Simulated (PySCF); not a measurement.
# Rb: the SCF solver's settings, part 2 of 2

PySCF 2.14.0; each run moves one setting of the base script, with the edits that it forces.

### Step 4. Initial guess core

Run 2 changes initial guess: minao → core.

Input file input.py:

```python
from pyscf import gto, scf, mcscf, mrpt

mol = gto.M(
    atom='Rb 0 0 0',
    basis='ano-rcc-vdzp',
    charge=0,
    spin=1,
    verbose=4,
)
mf = scf.ROHF(mol)
mf = mf.sfx2c1e()
mf.init_guess = 'core'
mf.kernel()
mc = mcscf.CASSCF(mf, 5, 3)
mc.kernel()
mc.analyze()
mrpt.NEVPT(mc).kernel()
mf.dip_moment()
print('orbital energies (hartree):', mf.mo_energy[..., max(0, mol.nelec[1]-3):mol.nelec[0]+3].round(4))
```

Command:

```bash
$ OMP_NUM_THREADS=1 python input.py
```

Output:

```text
[... 21 set-up lines left out, the same as in an earlier log ...]
initial guess = core
[... 1 set-up line left out, the same as in an earlier log ...]
level_shift factor = 0
[... 15 set-up lines left out, the same as in an earlier log ...]
init E= -2979.03134782264
  HOMO = -0.0581592054872213  LUMO = 0.031382265066073  gap/eV = 2.43655
cycle= 1 E= -2979.07211817117  delta_E= -0.0408  |g|= 0.0133  |ddm|= 0.708
  HOMO = -0.0594752518562953  LUMO = 0.0303941839802817  gap/eV = 2.44547
cycle= 2 E= -2979.07243769908  delta_E= -0.00032  |g|= 0.00452  |ddm|= 0.0337
  HOMO = -0.0583835216408518  LUMO = 0.0310736678444347  gap/eV = 2.43425
cycle= 3 E= -2979.07244922027  delta_E= -1.15e-05  |g|= 0.000881  |ddm|= 0.00497
  HOMO = -0.058045664595245  LUMO = 0.0313086728451936  gap/eV = 2.43146
cycle= 4 E= -2979.07245025504  delta_E= -1.03e-06  |g|= 9.6e-05  |ddm|= 0.00214
  HOMO = -0.0580456432422214  LUMO = 0.0313107609169864  gap/eV = 2.43151
cycle= 5 E= -2979.07245025879  delta_E= -3.75e-09  |g|= 8e-06  |ddm|= 0.000101
  HOMO = -0.05804655197632  LUMO = 0.0313105647304725  gap/eV = 2.43153
cycle= 6 E= -2979.07245025881  delta_E= -1.91e-11  |g|= 3.98e-07  |ddm|= 7.06e-06
  HOMO = -0.0580465517176317  LUMO = 0.0313105644288013  gap/eV = 2.43153
Extra cycle  E= -2979.07245025881  delta_E= -1.82e-12  |g|= 6.22e-08  |ddm|= 2.56e-07
converged SCF energy = -2979.07245025881

******** <class 'pyscf.mcscf.mc1step.CASSCF'> ********
CAS (2e+1e, 5o), ncore = 17, nvir = 9
max_cycle_macro = 50
max_cycle_micro = 4
conv_tol = 1e-07
conv_tol_grad = None
orbital rotation max_stepsize = 0.02
orbital rotation threshold for CI restart = 0.01
augmented hessian ah_max_cycle = 30
augmented hessian ah_conv_tol = 1e-12
augmented hessian ah_linear dependence = 1e-14
augmented hessian ah_level shift = 1e-08
augmented hessian ah_start_tol = 2.5
augmented hessian ah_start_cycle = 3
augmented hessian ah_grad_trust_region = 3
kf_trust_region = 3
kf_interval = 4
ci_response_space = 4
ci_grad_trust_region = 3
with_dep4 0
natorb = False
canonicalization = True
sorting_mo_energy = False
ao2mo_level = 2
internal_rotation = False
******** <class 'pyscf.fci.direct_spin1.FCISolver'> ********
max. cycles = 50
conv_tol = 1e-08
davidson only = False
linear dependence = 1e-12
level shift = 0.001
max iter space = 12
nroots = 1
pspace_size = 400
spin = None
CASCI E = -2979.07251289086  S^2 = 0.7500000
Set conv_tol_grad to 0.000316228
macro iter   1 ( 21 JK    4 micro), CASSCF E = -2979.07288656161  dE = -3.73670749e-04  S^2 = 0.7500000
               |grad[o]|=0.000327  |grad[c]|=0.00634  |ddm|=0.00244  |maxRot[o]|=0.296
macro iter   2 ( 21 JK    4 micro), CASSCF E = -2979.07406138965  dE = -1.17482805e-03  S^2 = 0.7500000
               |grad[o]|=0.00157  |grad[c]|=0.00614  |ddm|=0.00233  |maxRot[o]|=0.309
macro iter   3 ( 21 JK    4 micro), CASSCF E = -2979.07468053108  dE = -6.19141423e-04  S^2 = 0.7500000
               |grad[o]|=0.00208  |grad[c]|=0.00125  |ddm|=0.00064  |maxRot[o]|=0.245
macro iter   4 ( 21 JK    4 micro), CASSCF E = -2979.07563406818  dE = -9.53537105e-04  S^2 = 0.7500000
               |grad[o]|=0.000531  |grad[c]|=0.00516  |ddm|=0.000819  |maxRot[o]|=0.238
macro iter   5 ( 21 JK    4 micro), CASSCF E = -2979.07977798874  dE = -4.14392056e-03  S^2 = 0.7500000
               |grad[o]|=0.0032  |grad[c]|=0.0151  |ddm|=0.00426  |maxRot[o]|=0.306
macro iter   6 ( 21 JK    4 micro), CASSCF E = -2979.08198601170  dE = -2.20802295e-03  S^2 = 0.7500000
               |grad[o]|=0.00771  |grad[c]|=0.00659  |ddm|=0.00321  |maxRot[o]|=0.198
macro iter   7 ( 21 JK    4 micro), CASSCF E = -2979.08277317505  dE = -7.87163353e-04  S^2 = 0.7500000
               |grad[o]|=0.00535  |grad[c]|=0.00428  |ddm|=0.00137  |maxRot[o]|=0.307
macro iter   8 ( 21 JK    4 micro), CASSCF E = -2979.08366058616  dE = -8.87411109e-04  S^2 = 0.7500000
               |grad[o]|=0.00342  |grad[c]|=0.00637  |ddm|=0.00172  |maxRot[o]|=0.273
macro iter   9 ( 21 JK    4 micro), CASSCF E = -2979.08458264920  dE = -9.22063041e-04  S^2 = 0.7500000
               |grad[o]|=0.00235  |grad[c]|=0.00588  |ddm|=0.00148  |maxRot[o]|=0.303
macro iter  10 ( 21 JK    4 micro), CASSCF E = -2979.08573529466  dE = -1.15264546e-03  S^2 = 0.7500000
               |grad[o]|=0.00184  |grad[c]|=0.0106  |ddm|=0.00177  |maxRot[o]|=0.311
macro iter  11 ( 21 JK    4 micro), CASSCF E = -2979.08636740287  dE = -6.32108215e-04  S^2 = 0.7500000
               |grad[o]|=0.00234  |grad[c]|=0.00322  |ddm|=0.00067  |maxRot[o]|=0.226
macro iter  12 ( 21 JK    4 micro), CASSCF E = -2979.08708044311  dE = -7.13040243e-04  S^2 = 0.7500000
               |grad[o]|=0.00176  |grad[c]|=0.00662  |ddm|=0.00211  |maxRot[o]|=0.303
macro iter  13 ( 21 JK    4 micro), CASSCF E = -2979.08774159638  dE = -6.61153261e-04  S^2 = 0.7500000
               |grad[o]|=0.00191  |grad[c]|=0.0071  |ddm|=0.00246  |maxRot[o]|=0.299
macro iter  14 ( 11 JK    3 micro), CASSCF E = -2979.08776023685  dE = -1.86404795e-05  S^2 = 0.7500000
               |grad[o]|=0.00141  |grad[c]|=0.000394  |ddm|=0.000141  |maxRot[o]|=0.0334
macro iter  15 (  3 JK    1 micro), CASSCF E = -2979.08776029341  dE = -5.65519258e-08  S^2 = 0.7500000
               |grad[o]|=3.31e-05  |grad[c]|=0.000158  |ddm|=5.7e-06  |maxRot[o]|=0.00182
1-step CASSCF converged in  15 macro (287 JK  56 micro) steps
CASSCF canonicalization
Density matrix diagonal elements [1.98490886 0.99999819 0.00587609 0.00512995 0.00408691]
CASSCF energy = -2979.08776029341
CASCI E = -2979.08776029341  E(CI) = -2.75196009882120  S^2 = 0.7500000
Natural occ [1.98490946 1.         0.00700507 0.00404275 0.00404272]
Natural orbital (expansion on meta-Lowdin AOs) in CAS space
               #1        #2        #3        #4        #5
0 Rb 1s          0.00000  -0.00003  -0.00000   0.00000  -0.00000
0 Rb 2s         -0.00000  -0.00028   0.00000  -0.00000  -0.00000
0 Rb 3s         -0.00001  -0.00128  -0.00002   0.00000   0.00000
0 Rb 4s          0.00002  -0.00797  -0.00361   0.00000   0.00000
0 Rb 5s         -0.00000   0.99997   0.00000  -0.00000  -0.00000
0 Rb 6s          0.00000   0.00096   0.04927   0.00001   0.00005
0 Rb 2px         0.00063  -0.00000  -0.00000   0.00000  -0.00000
0 Rb 2py        -0.00103   0.00000  -0.00000  -0.00000   0.00000
0 Rb 2pz        -0.00014  -0.00000   0.00000  -0.00000   0.00000
0 Rb 3px        -0.00348  -0.00000  -0.00000  -0.00000   0.00000
0 Rb 3py         0.00573   0.00000  -0.00000  -0.00000  -0.00000
0 Rb 3pz         0.00075   0.00000  -0.00000   0.00000  -0.00000
0 Rb 4px        -0.51492   0.00001   0.00000  -0.00000  -0.00000
0 Rb 4py         0.84989   0.00000  -0.00000   0.00000   0.00000
0 Rb 4pz         0.11178   0.00001  -0.00000  -0.00000   0.00000
0 Rb 5px         0.00065   0.00001  -0.00003  -0.00005  -0.00064
0 Rb 5py        -0.00108   0.00001  -0.00005  -0.00001   0.00091
0 Rb 5pz        -0.00014   0.00000  -0.00005  -0.00006   0.00005
0 Rb 6px        -0.00020  -0.00001   0.00002  -0.00000   0.00141
0 Rb 6py         0.00033   0.00001   0.00010  -0.00003  -0.00223
0 Rb 6pz         0.00004   0.00001   0.00006   0.00005  -0.00030
0 Rb 3dxy        0.00002  -0.00001   0.00016  -0.00004  -0.00004
0 Rb 3dyz        0.00001   0.00000  -0.00003   0.00005  -0.00008
0 Rb 3dz^2       0.00001  -0.00001   0.00010   0.00001  -0.00002
0 Rb 3dxz       -0.00000  -0.00000   0.00002  -0.00004   0.00004
0 Rb 3dx2-y2    -0.00002  -0.00001   0.00008   0.00008   0.00005
0 Rb 4dxy        0.00000  -0.00006   0.75711  -0.33066  -0.33468
0 Rb 4dyz       -0.00000   0.00001  -0.16436   0.40895  -0.72905
0 Rb 4dz^2      -0.00000  -0.00004   0.48066   0.10543  -0.16083
0 Rb 4dxz       -0.00000  -0.00001   0.09957  -0.35698   0.37007
0 Rb 4dx2-y2     0.00000  -0.00003   0.39545   0.76477   0.44006
<mo_coeff-mcscf|mo_coeff-hf>  1      1        1.00000000
<mo_coeff-mcscf|mo_coeff-hf>  2      2        1.00000000
<mo_coeff-mcscf|mo_coeff-hf>  3      5        0.99845681
<mo_coeff-mcscf|mo_coeff-hf>  4      4        0.98483076
<mo_coeff-mcscf|mo_coeff-hf>  5      3        0.98635171
<mo_coeff-mcscf|mo_coeff-hf>  6      6        1.00000000
<mo_coeff-mcscf|mo_coeff-hf>  7      7        0.58448603
<mo_coeff-mcscf|mo_coeff-hf>  7      8        0.75099503
<mo_coeff-mcscf|mo_coeff-hf>  8      9        0.91881106
<mo_coeff-mcscf|mo_coeff-hf>  9      7        0.81105673
<mo_coeff-mcscf|mo_coeff-hf>  9      8       -0.52985190
<mo_coeff-mcscf|mo_coeff-hf>  10     13       0.83972318
<mo_coeff-mcscf|mo_coeff-hf>  11     12       0.40144310
<mo_coeff-mcscf|mo_coeff-hf>  11     14       0.85700557
<mo_coeff-mcscf|mo_coeff-hf>  12     12       0.76451937
<mo_coeff-mcscf|mo_coeff-hf>  12     14      -0.50470955
<mo_coeff-mcscf|mo_coeff-hf>  13     10       0.90359433
<mo_coeff-mcscf|mo_coeff-hf>  14     11       0.71258261
<mo_coeff-mcscf|mo_coeff-hf>  14     12      -0.45693606
<mo_coeff-mcscf|mo_coeff-hf>  14     13      -0.48522577
<mo_coeff-mcscf|mo_coeff-hf>  15     15       0.99999352
<mo_coeff-mcscf|mo_coeff-hf>  16     16       0.97739542
<mo_coeff-mcscf|mo_coeff-hf>  17     17       0.97209801
<mo_coeff-mcscf|mo_coeff-hf>  18     18       0.99453632
<mo_coeff-mcscf|mo_coeff-hf>  19     19       0.99999891
<mo_coeff-mcscf|mo_coeff-hf>  20     25       0.61558659
<mo_coeff-mcscf|mo_coeff-hf>  20     26       0.40310800
<mo_coeff-mcscf|mo_coeff-hf>  20     28       0.45506815
<mo_coeff-mcscf|mo_coeff-hf>  21     24      -0.91153147
<mo_coeff-mcscf|mo_coeff-hf>  22     26       0.52200819
<mo_coeff-mcscf|mo_coeff-hf>  22     28      -0.82237270
<mo_coeff-mcscf|mo_coeff-hf>  23     20       0.44586388
<mo_coeff-mcscf|mo_coeff-hf>  23     21      -0.80459126
<mo_coeff-mcscf|mo_coeff-hf>  24     20       0.45319573
<mo_coeff-mcscf|mo_coeff-hf>  24     22      -0.87407425
<mo_coeff-mcscf|mo_coeff-hf>  25     20      -0.77189275
<mo_coeff-mcscf|mo_coeff-hf>  25     21      -0.56747049
<mo_coeff-mcscf|mo_coeff-hf>  26     23       0.99878561
<mo_coeff-mcscf|mo_coeff-hf>  27     27       0.89977731
<mo_coeff-mcscf|mo_coeff-hf>  28     25       0.66386509
<mo_coeff-mcscf|mo_coeff-hf>  28     26      -0.65150144
<mo_coeff-mcscf|mo_coeff-hf>  29     29       0.98347803
<mo_coeff-mcscf|mo_coeff-hf>  30     30       0.99569613
<mo_coeff-mcscf|mo_coeff-hf>  31     31       0.98066785
** Largest CI components **
  [alpha occ-orbitals] [beta occ-orbitals]            CI coefficient
  [0 1]                [0]                             0.996218956375
 ** Mulliken pop on meta-lowdin orthogonal AOs  **
 ** Mulliken pop  **
pop of  0 Rb 1s           2.00000
pop of  0 Rb 2s           2.00000
pop of  0 Rb 3s           2.00000
pop of  0 Rb 4s           1.99991
pop of  0 Rb 5s           1.00006
pop of  0 Rb 6s           0.00002
pop of  0 Rb 2px          2.00000
pop of  0 Rb 2py          2.00000
pop of  0 Rb 2pz          2.00000
pop of  0 Rb 3px          2.00000
pop of  0 Rb 3py          2.00000
pop of  0 Rb 3pz          2.00000
pop of  0 Rb 4px          1.99598
pop of  0 Rb 4py          1.98909
pop of  0 Rb 4pz          1.99979
pop of  0 Rb 5px          0.00001
pop of  0 Rb 5py          0.00001
pop of  0 Rb 5pz          0.00002
pop of  0 Rb 6px          0.00000
pop of  0 Rb 6py          0.00000
pop of  0 Rb 6pz          0.00000
pop of  0 Rb 3dxy         2.00000
pop of  0 Rb 3dyz         2.00000
pop of  0 Rb 3dz^2        2.00000
pop of  0 Rb 3dxz         2.00000
pop of  0 Rb 3dx2-y2      2.00000
pop of  0 Rb 4dxy         0.00493
pop of  0 Rb 4dyz         0.00301
pop of  0 Rb 4dz^2        0.00177
pop of  0 Rb 4dxz         0.00114
pop of  0 Rb 4dx2-y2      0.00425
 ** Mulliken atomic charges  **
charge of    0Rb =     -0.00000
Mulliken spin population analysis on meta-Lowdin AOs:
 ** Mulliken pop on meta-lowdin orthogonal AOs  **
 ** Mulliken pop  **
pop of  0 Rb 1s           0.00000
pop of  0 Rb 2s           0.00000
pop of  0 Rb 3s           0.00000
pop of  0 Rb 4s           0.00006
pop of  0 Rb 5s           0.99993
pop of  0 Rb 6s           0.00000
pop of  0 Rb 2px          0.00000
pop of  0 Rb 2py          0.00000
pop of  0 Rb 2pz          0.00000
pop of  0 Rb 3px          0.00000
pop of  0 Rb 3py          0.00000
pop of  0 Rb 3pz          0.00000
pop of  0 Rb 4px          0.00000
pop of  0 Rb 4py          0.00000
pop of  0 Rb 4pz          0.00000
pop of  0 Rb 5px          0.00000
pop of  0 Rb 5py          0.00000
pop of  0 Rb 5pz          0.00000
pop of  0 Rb 6px          0.00000
pop of  0 Rb 6py          0.00000
pop of  0 Rb 6pz          0.00000
pop of  0 Rb 3dxy         0.00000
pop of  0 Rb 3dyz         0.00000
pop of  0 Rb 3dz^2        0.00000
pop of  0 Rb 3dxz         0.00000
pop of  0 Rb 3dx2-y2      0.00000
pop of  0 Rb 4dxy         0.00000
pop of  0 Rb 4dyz         0.00000
pop of  0 Rb 4dz^2        0.00000
pop of  0 Rb 4dxz         0.00000
pop of  0 Rb 4dx2-y2      0.00000
 ** Mulliken atomic charges  **
charge of    0Rb =     36.00000
spop of 0 Rb 1s         0.00000
spop of 0 Rb 2s         0.00000
spop of 0 Rb 3s         0.00000
spop of 0 Rb 4s         0.00006
spop of 0 Rb 5s         0.99993
spop of 0 Rb 6s         0.00000
spop of 0 Rb 2px        0.00000
spop of 0 Rb 2py        0.00000
spop of 0 Rb 2pz        0.00000
spop of 0 Rb 3px        0.00000
spop of 0 Rb 3py        0.00000
spop of 0 Rb 3pz        0.00000
spop of 0 Rb 4px        0.00000
spop of 0 Rb 4py        0.00000
spop of 0 Rb 4pz        0.00000
spop of 0 Rb 5px        0.00000
spop of 0 Rb 5py        0.00000
spop of 0 Rb 5pz        0.00000
spop of 0 Rb 6px        0.00000
spop of 0 Rb 6py        0.00000
spop of 0 Rb 6pz        0.00000
spop of 0 Rb 3dxy       0.00000
spop of 0 Rb 3dyz       0.00000
spop of 0 Rb 3dz^2      0.00000
spop of 0 Rb 3dxz       0.00000
spop of 0 Rb 3dx2-y2    0.00000
spop of 0 Rb 4dxy       0.00000
spop of 0 Rb 4dyz       0.00000
spop of 0 Rb 4dz^2      0.00000
spop of 0 Rb 4dxz       0.00000
spop of 0 Rb 4dx2-y2    0.00000
Mulliken atomic spins:
spin of  0Rb =      1.00000

******** <class 'pyscf.mrpt.nevpt2.NEVPT'> ********
NEVPT2 (2e+1e, 5o), ncore = 17, nvir = 9
root = 0
Natural occ [1.98490946 1.         0.00700507 0.00404275 0.00404272]
Natural orbital (expansion on meta-Lowdin AOs) in CAS space
               #1        #2        #3        #4        #5
0 Rb 1s          0.00000  -0.00003  -0.00000   0.00000  -0.00000
0 Rb 2s         -0.00000  -0.00028   0.00000  -0.00000  -0.00000
0 Rb 3s         -0.00001  -0.00128  -0.00002   0.00000   0.00000
0 Rb 4s          0.00002  -0.00797  -0.00361   0.00000   0.00000
0 Rb 5s         -0.00000   0.99997   0.00000  -0.00000  -0.00000
0 Rb 6s          0.00000   0.00096   0.04927   0.00001   0.00005
0 Rb 2px         0.00063  -0.00000  -0.00000   0.00000  -0.00000
0 Rb 2py        -0.00103   0.00000  -0.00000  -0.00000   0.00000
0 Rb 2pz        -0.00014  -0.00000   0.00000  -0.00000   0.00000
0 Rb 3px        -0.00348  -0.00000  -0.00000  -0.00000   0.00000
0 Rb 3py         0.00573   0.00000  -0.00000  -0.00000  -0.00000
0 Rb 3pz         0.00075   0.00000  -0.00000   0.00000  -0.00000
0 Rb 4px        -0.51492   0.00001   0.00000  -0.00000  -0.00000
0 Rb 4py         0.84989   0.00000  -0.00000   0.00000   0.00000
0 Rb 4pz         0.11178   0.00001  -0.00000  -0.00000   0.00000
0 Rb 5px         0.00065   0.00001  -0.00003  -0.00005  -0.00064
0 Rb 5py        -0.00108   0.00001  -0.00005  -0.00001   0.00091
0 Rb 5pz        -0.00014   0.00000  -0.00005  -0.00006   0.00005
0 Rb 6px        -0.00020  -0.00001   0.00002  -0.00000   0.00141
0 Rb 6py         0.00033   0.00001   0.00010  -0.00003  -0.00223
0 Rb 6pz         0.00004   0.00001   0.00006   0.00005  -0.00030
0 Rb 3dxy        0.00002  -0.00001   0.00016  -0.00004  -0.00004
0 Rb 3dyz        0.00001   0.00000  -0.00003   0.00005  -0.00008
0 Rb 3dz^2       0.00001  -0.00001   0.00010   0.00001  -0.00002
0 Rb 3dxz       -0.00000  -0.00000   0.00002  -0.00004   0.00004
0 Rb 3dx2-y2    -0.00002  -0.00001   0.00008   0.00008   0.00005
0 Rb 4dxy        0.00000  -0.00006   0.75711  -0.33066  -0.33468
0 Rb 4dyz       -0.00000   0.00001  -0.16436   0.40895  -0.72905
0 Rb 4dz^2      -0.00000  -0.00004   0.48066   0.10543  -0.16083
0 Rb 4dxz       -0.00000  -0.00001   0.09957  -0.35698   0.37007
0 Rb 4dx2-y2     0.00000  -0.00003   0.39545   0.76477   0.44006
<CAS-nat-orb|mo-hf>  18     18       0.99453649
<CAS-nat-orb|mo-hf>  19     19       0.99999997
<CAS-nat-orb|mo-hf>  20     25       0.69289054
<CAS-nat-orb|mo-hf>  20     28       0.44736794
<CAS-nat-orb|mo-hf>  21     26       0.57945366
<CAS-nat-orb|mo-hf>  21     28      -0.67911408
<CAS-nat-orb|mo-hf>  22     24      -0.84992676
<CAS-nat-orb|mo-hf>  22     28      -0.47152980
Sr    (-1)',   E = -0.00246559587093
Si    (+1)',   E = -0.01843891699965
Sijrs (0)  ,   E = -0.04928033883400
Sijr  (+1) ,   E = -0.01949463704711
Srsi  (-1) ,   E = -0.01216844385080
Srs   (-2) ,   E = -0.00173112621776
Sij   (+2) ,   E = -0.01451331513492
Sir   (0)' ,   E = -0.02789081274351
Nevpt2 Energy = -0.145983186698687
Dipole moment(X, Y, Z, Debye): -0.00000, -0.00000, -0.00000
orbital energies (hartree): [-0.8071 -0.8071 -0.8071 -0.058   0.0313  0.0313  0.0313]
```

Run time: 4.2 s. Hardware: 1 thread of Intel Xeon Platinum 8488C, shared host.

This run: E(SCF) = -2979.072450 Eh (no change), 6 cycles, E(CAS) − E(SCF) = -0.01531 Eh, NEVPT2 = -0.14598 Eh.

Natural occupations of the active orbitals: 1.98, 1.00, 0.01, 0.00, 0.00. All lie within 0.1 of a whole number.

### Step 5. All runs together

The summary covers parts 1 to 2.

| run | E(SCF) (hartree) | from base (eV) | cycles | after the SCF |
| --- | --- | --- | --- | --- |
| base | -2979.072450 | 0 | 6 | NEVPT2 correlation -4.389 eV (from the SCF energy, the CASSCF gain included) |
| level shift 0.1 hartree | -2979.072450 | 0.0000 | 6 | NEVPT2 correlation -4.389 eV (from the SCF energy, the CASSCF gain included) |
| initial guess core | -2979.072450 | 0.0000 | 6 | NEVPT2 correlation -4.389 eV (from the SCF energy, the CASSCF gain included) |

Wall time on 1 thread of Intel Xeon Platinum 8488C, shared host, start-up included: base 4.2 s; level shift 0.1 hartree 3.8 s; initial guess core 4.2 s.

Distance from each run's final energy (log10 hartree) by cycle:

| run | cycle 1 | cycle 2 | cycle 3 | cycle 5 | cycle 8 | cycle 12 |
| --- | --- | --- | --- | --- | --- | --- |
| base | -3.5 | -4.9 | -6.0 | -10.7 | done | done |
| level shift 0.1 hartree | -3.6 | -4.7 | -5.8 | -9.4 | done | done |
| initial guess core | -3.5 | -4.9 | -6.0 | -10.7 | done | done |

What this shows: The SCF energy stays the same, to the digits that matter, with level shift 0.1 hartree or initial guess core. PySCF falls back to minao for a guess that it doesn't know or can't read, so that run repeats the base. With level shift 0.1 hartree, initial guess core the path hardly changes: 6 cycles against 6.
